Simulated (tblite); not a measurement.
**triplet SnH4SO: GFN1-xTB**

Wanted: energy and gradient of triplet SnH4SO. The job is set up through an ASE script.

The calculation is run with tblite 0.8.0.

18 further runs of the same task are left out: 18 set aside as unsound or not needed.

### 1 Starting point

The species is SnH4SO (7 atoms), meant as a triplet with charge 0. SMILES of the parent species: `[OH][SnH2][SH]`. Geometry: a GFN2-xTB relaxation, a rough one for these elements and not checked as a minimum. This is one conformer, not always the lowest. That shape belongs to the parent species and isn't relaxed for this state.

Bond lengths: O1–Sn2 1.972 Å, Sn2–S3 2.369 Å, O1–H4 0.954 Å, Sn2–H5 1.704 Å, Sn2–H6 1.705 Å, S3–H7 1.323 Å. Angles: O1–Sn2–S3 98.7°, O1–Sn2–H5 108.4°, O1–Sn2–H6 108.3°, S3–Sn2–H5 115.5°, S3–Sn2–H6 115.5°, Sn2–O1–H4 117.7°, Sn2–S3–H7 91.5°, H5–Sn2–H6 109.4°.

### 2 Energy and forces at GFN1-xTB

The input, xtb_job.py:

```python
import json
import numpy as np
from ase import Atoms
from tblite.ase import TBLite
from ase.units import Debye

molecule = Atoms(
    symbols=["O", "Sn", "S", "H", "H", "H", "H"],
    positions=[
        [-1.141760, -0.726340, -0.539370],
        [0.097860, 0.616610, 0.200360],
        [2.045660, -0.725790, 0.330190],
        [-2.049290, -0.465300, -0.674750],
        [0.181800, 1.927920, -0.884020],
        [-0.524930, 1.154150, 1.693600],
        [1.390650, -1.781250, -0.126010],
    ],
)
start = molecule.get_positions()

molecule.calc = TBLite(
    method="GFN1-xTB",
    charge=0,
    multiplicity=3,
    accuracy=0.1,
    verbosity=0,
)
print(f"E: {molecule.get_potential_energy():.6f} eV")
print(f"Dipole: {np.linalg.norm(molecule.get_dipole_moment()) / Debye:.4f} D")
for a, q in zip(molecule, molecule.get_charges()):
    print(f"{a.symbol}{a.index + 1} {q:+.4f}")
print("Forces (eV/angstrom):")
for a, F in zip(molecule, molecule.get_forces()):
    print(f"{a.symbol:<2} {F[0]:11.6f} {F[1]:11.6f} {F[2]:11.6f}")
json.dump(dict(energy=molecule.get_potential_energy(), forces=molecule.get_forces().tolist(), dipole=molecule.get_dipole_moment().tolist(), charges=molecule.get_charges().tolist(),
               symbols=molecule.get_chemical_symbols(), start=start.tolist(), final=molecule.positions.tolist()), open("results.json", "w"))
```

On the command line:

```console
$ python xtb_job.py
```

Standard output:

```text
E: -350.010764 eV
Dipole: 1.4624 D
O1 -0.6213
Sn2 +0.2301
S3 -0.0664
H4 +0.3141
H5 -0.0082
H6 -0.0088
H7 +0.1606
Forces (eV/angstrom):
O    -1.832010   -0.715215   -0.690046
Sn    0.148340    0.111674    0.075076
S     3.620721   -3.014253    0.097610
H     0.084348   -0.341691   -0.092838
H    -0.692819    2.170703   -1.085471
H    -1.420518    1.371793    1.563145
H     0.091939    0.416988    0.132523
```

Run time: 0.31 s. Hardware: 1 thread of Intel Xeon at 2.70GHz, shared host.

### 3 Summary of results

Level: GFN1-xTB.

| quantity | value |
| --- | --- |
| total energy | -12.86266 Eh |
| dipole moment | 1.46 D |
| largest force on an atom | 4.712 eV/Å |
